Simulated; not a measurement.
# Ionisation of Ac: one atom, several choices of relativity

One table from this session's results is given with a row withheld; the runs are named, their logs left out.

Method: Kohn-Sham, LDA (Slater exchange, Perdew-Wang correlation), spin-unpolarised, spherical densities. Code: a radial shooting solver on a logarithmic mesh, Libxc functionals.

## The system

| Property | Result |
| --- | --- |
| element | actinium (Z = 89) |
| charge | 0 |
| electrons | 89 |
| configuration | [Rn] 6d1 7s2 |
| ion | Ac⁺, [Rn] 7s2 |
| choices | non-relativistic; scalar-relativistic; Dirac, 2j+1 shares; Dirac, low j first; scalar-relativistic, finite nucleus; Dirac, 2j+1 shares, finite nucleus; Dirac, c × 5; Dirac, c × 100 |

Set-up of the first run:

Input:

```text
Z 89
configuration [Rn] 6d1 7s2
relativity non-relativistic
functional lda,pw
spin unpolarised
nucleus point
```

Steps of the session up to this table: non-relativistic: Ac.

One table of the session follows, with a row left open; its other results are not shown here.

It belongs to the step «non-relativistic: Ac». Radial moments (bohr):

| level | <r> | outermost maximum (interpolated) | 90 % within | nodes |
| --- | --- | --- | --- | --- |
| 4f | 0.3720 | 0.298 | 0.577 | 0 |
| 5s | 0.8024 | 0.757 | 1.13 | 4 |
| 5p | 0.8413 | 0.784 | 1.20 | 3 |
| 5d | 0.9517 | 0.855 | 1.39 | 2 |
| 6s | 1.795 | 1.64 | 2.55 | 5 |
| 6p | ? | ? | ? | ? |
| 6d | 3.157 | 2.47 | 4.88 | 3 |
| 7s | 4.817 | 4.19 | 7.00 | 6 |

**Question.** Estimate the row for 6p.

As computed: <r>: 2.030; outermost maximum (interpolated): 1.81; 90 % within: 2.92; nodes: 4. In the column «<r>» it lies between 6s (1.795) and 6d (3.157).

To keep in mind: Spin polarisation and multiplet splitting of open shells are left out at every level.

Time and hardware: 16 timed runs behind this took 0.13 to 0.21 s of wall time each (median 0.2 s), on one thread (processor not recorded).
